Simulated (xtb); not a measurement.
**Si2H3Cl2OF (SMILES O[SiH](Cl)[SiH](F)Cl): GFN2-xTB**

Aim: the vertical singlet–triplet gap of Si2H3Cl2OF at GFN2-xTB, from 2 runs. 

Program for the calculation: xtb 6.7.1.

19 further runs of the same task are left out: 1 that didn't finish, 18 set aside as unsound or not needed.

### Step 1. Starting point

Si2H3Cl2OF: 9 atoms, total charge 0, spin state singlet. SMILES: `O[SiH](Cl)[SiH](F)Cl`. Geometry: relaxed at PBE0-D4/def2-TZVP. This is one conformer, not always the lowest.

Bond lengths: O1–Si2 1.634 Å, Si2–Cl3 2.061 Å, Si2–Si4 2.349 Å, Si4–F5 1.600 Å, Si4–Cl6 2.046 Å, O1–H7 0.959 Å, Si2–H8 1.477 Å, Si4–H9 1.480 Å. Some angles: O1–Si2–Cl3 111.7°, O1–Si2–Si4 111.1°, Cl3–Si2–Si4 105.3°, Si2–Si4–F5 106.8°, Si2–Si4–Cl6 109.7°, F5–Si4–Cl6 108.0°, O1–Si2–H8 106.3°, Cl3–Si2–H8 108.2°, Si4–Si2–H8 114.3°, Si2–O1–H7 118.6°.

### Step 2. Energy and forces at GFN2-xTB

File xcontrol:

```
$chrg 0
$spin 0
$end
```

File mol.xyz:

```xyz
9

O      0.41210    -1.66060    -1.10580
Si    -0.16860    -0.13520    -1.03030
Cl     1.03940     1.19200    -2.04430
Si    -0.21830     0.64210     1.18560
F      1.15440     0.18400     1.86810
Cl    -1.75650    -0.25360     2.19490
H      1.24370    -1.85700    -0.66960
H     -1.48690    -0.15950    -1.69560
H     -0.34550     2.10540     1.36580
```

Started as:

```sh
$ xtb mol.xyz --input xcontrol --gfn2 --grad --parallel 1 | tee xtb.out
```

The program printed (excerpt; [...] marks lines left out):

```text
* xtb version 6.7.1
[...]
          :  # basis functions                  51          :
[...]
          :  # electrons                        38          :
[...]
          :  Hamiltonian                  GFN2-xTB          :
[...]
          :  net charge                          0          :
          :  unpaired electrons                  0          :
[...]
   *** convergence criteria satisfied after 16 iterations ***
[...]
         ::                     SUMMARY                     ::
         :::::::::::::::::::::::::::::::::::::::::::::::::::::
         :: total energy             -23.085100163226 Eh    ::
         :: gradient norm              0.034920296766 Eh/a0 ::
         :: HOMO-LUMO gap              4.676301466875 eV    ::
         ::.................................................::
         :: SCC energy               -23.158903019285 Eh    ::
         :: -> isotropic ES            0.065716242926 Eh    ::
         :: -> anisotropic ES         -0.000352546061 Eh    ::
         :: -> anisotropic XC         -0.000059792966 Eh    ::
         :: -> dispersion             -0.007717252584 Eh    ::
         :: repulsion energy           0.073802856058 Eh    ::
         :: add. restraining           0.000000000000 Eh    ::
         :: total charge              -0.000000000000 e     ::
         :::::::::::::::::::::::::::::::::::::::::::::::::::::
[...]
        19        2.0000           -0.3943303             -10.7303 (HOMO)
        20                         -0.2224794              -6.0540 (LUMO)
[...]
     #   Z          covCN         q      C6AA      α(0)
     1   8 O        1.575    -0.445    21.797     6.300
     2  14 Si       3.421     0.498   105.131    20.093
     3  17 Cl       0.803    -0.289   108.259    15.917
     4  14 Si       3.352     0.512   111.840    21.097
     5   9 F        0.705    -0.250    11.779     4.052
     6  17 Cl       0.803    -0.255   107.132    15.834
     7   1 H        0.810     0.326     0.646     1.262
     8   1 H        0.914    -0.049     4.062     3.152
     9   1 H        0.913    -0.048     4.052     3.149
[...]
     #   Z sym  total        # sym  WBO       # sym  WBO       # sym  WBO
 ---------------------------------------------------------------------------
     1   8 O    2.226 --     2 Si   1.247     7 H    0.869
     2  14 Si   4.020 --     1 O    1.247     3 Cl   1.040     8 H    0.880
                             4 Si   0.747
     3  17 Cl   1.152 --     2 Si   1.040
     4  14 Si   3.956 --     5 F    1.134     6 Cl   1.100     9 H    0.882
                             2 Si   0.747
     5   9 F    1.227 --     4 Si   1.134
     6  17 Cl   1.201 --     4 Si   1.100
     7   1 H    0.893 --     1 O    0.869
     8   1 H    0.998 --     2 Si   0.880
     9   1 H    0.998 --     4 Si   0.882
 ---------------------------------------------------------------------------
[...]
molecular dipole:
                 x           y           z       tot (Debye)
 q only:       -0.048      -0.047      -0.100
   full:        0.021      -0.056      -0.011       0.155
molecular quadrupole (traceless):
[...]
          | TOTAL ENERGY              -23.085100163226 Eh   |
          | GRADIENT NORM               0.034920296766 Eh/α |
          | HOMO-LUMO GAP               4.676301466875 eV   |
           -------------------------------------------------
[...]
```

Standard error:

```text
normal termination of xtb
```

Run time: 0.025 s. Hardware: 1 thread of AMD EPYC 9R45 (Zen 5), shared host.

### Step 3. The triplet, same level

File input.inp:

```
$chrg 0
$spin 2
$end
```

File coord:

```
$coord angs
     0.4121000    -1.6606000    -1.1058000  O
    -0.1686000    -0.1352000    -1.0303000  Si
     1.0394000     1.1920000    -2.0443000  Cl
    -0.2183000     0.6421000     1.1856000  Si
     1.1544000     0.1840000     1.8681000  F
    -1.7565000    -0.2536000     2.1949000  Cl
     1.2437000    -1.8570000    -0.6696000  H
    -1.4869000    -0.1595000    -1.6956000  H
    -0.3455000     2.1054000     1.3658000  H
$end
```

Started as:

```sh
$ xtb coord --grad --gfn 2 --input input.inp --parallel 1 > out.txt 2> xtb.err
```

The program printed (excerpt; [...] marks lines left out):

```text
* xtb version 6.7.1
[...]
          :  # basis functions                  51          :
[...]
          :  # electrons                        38          :
[...]
          :  Hamiltonian                  GFN2-xTB          :
[...]
          :  net charge                          0          :
          :  unpaired electrons                  2          :
[...]
   *** convergence criteria satisfied after 21 iterations ***
[...]
         ::                     SUMMARY                     ::
         :::::::::::::::::::::::::::::::::::::::::::::::::::::
         :: total energy             -22.914214258625 Eh    ::
         :: gradient norm              0.068044247146 Eh/a0 ::
         :: HOMO-LUMO gap              0.313938898430 eV    ::
         ::.................................................::
         :: SCC energy               -22.988017114683 Eh    ::
         :: -> isotropic ES            0.058998758798 Eh    ::
         :: -> anisotropic ES         -0.002550170338 Eh    ::
         :: -> anisotropic XC         -0.006194185210 Eh    ::
         :: -> dispersion             -0.007483349542 Eh    ::
         :: repulsion energy           0.073802856058 Eh    ::
         :: add. restraining           0.000000000000 Eh    ::
         :: total charge               0.000000000000 e     ::
         :::::::::::::::::::::::::::::::::::::::::::::::::::::
[...]
        20        0.9977           -0.2154984              -5.8640 (HOMO)
        21        0.0023           -0.2039613              -5.5501 (LUMO)
[...]
     #   Z          covCN         q      C6AA      α(0)
     1   8 O        1.575    -0.447    21.831     6.305
     2  14 Si       3.421     0.449   106.443    20.218
     3  17 Cl       0.803    -0.283   108.062    15.902
     4  14 Si       3.352     0.437   113.973    21.298
     5   9 F        0.705    -0.237    11.631     4.027
     6  17 Cl       0.803    -0.256   107.160    15.836
     7   1 H        0.810     0.323     0.654     1.270
     8   1 H        0.914     0.010     2.889     2.658
     9   1 H        0.913     0.003     3.010     2.714
[...]
          | TOTAL ENERGY              -22.914214258625 Eh   |
          | GRADIENT NORM               0.068044247146 Eh/α |
          | HOMO-LUMO GAP               0.313938898430 eV   |
           -------------------------------------------------
[...]
```

Standard error:

```text
normal termination of xtb
```

Run time: 0.029 s. Hardware: 1 thread of AMD EPYC 9R45 (Zen 5), shared host.

### Step 4. Outcome

At GFN2-xTB:

| quantity | value |
| --- | --- |
| singlet: total energy | -23.08510 Eh |
| singlet: dipole moment | 0.15 D |
| singlet: HOMO energy | -10.73 eV |
| singlet: LUMO energy | -6.05 eV |
| singlet: HOMO–LUMO gap | 4.68 eV |
| singlet: dispersion energy | -20.26 kJ/mol |
| singlet: largest force on an atom | 1.217 eV/Å |
| singlet: mean polarisability (D4 model) | 90.9 bohr³ |
| triplet: total energy | -22.91421 Eh |
| triplet: dipole moment | 0.70 D |
| triplet: HOMO energy (partly filled) | -5.86 eV |
| triplet: LUMO energy | -5.55 eV |
| triplet: dispersion energy | -19.65 kJ/mol |
| triplet: largest force on an atom | 2.719 eV/Å |
| triplet: mean polarisability (D4 model) | 90.2 bohr³ |
| vertical energy of the triplet above the singlet | 4.650 eV |

**Reading.** The method runs without spin polarisation, so open shells lack the exchange term that lowers high spin: such gaps come out too high and can have the wrong sign. The largest force (singlet) is 1.22 eV/Å: the shape isn't a stationary point for this species at this level. At this shape the triplet lies 4.65 eV (449 kJ/mol) above the singlet.
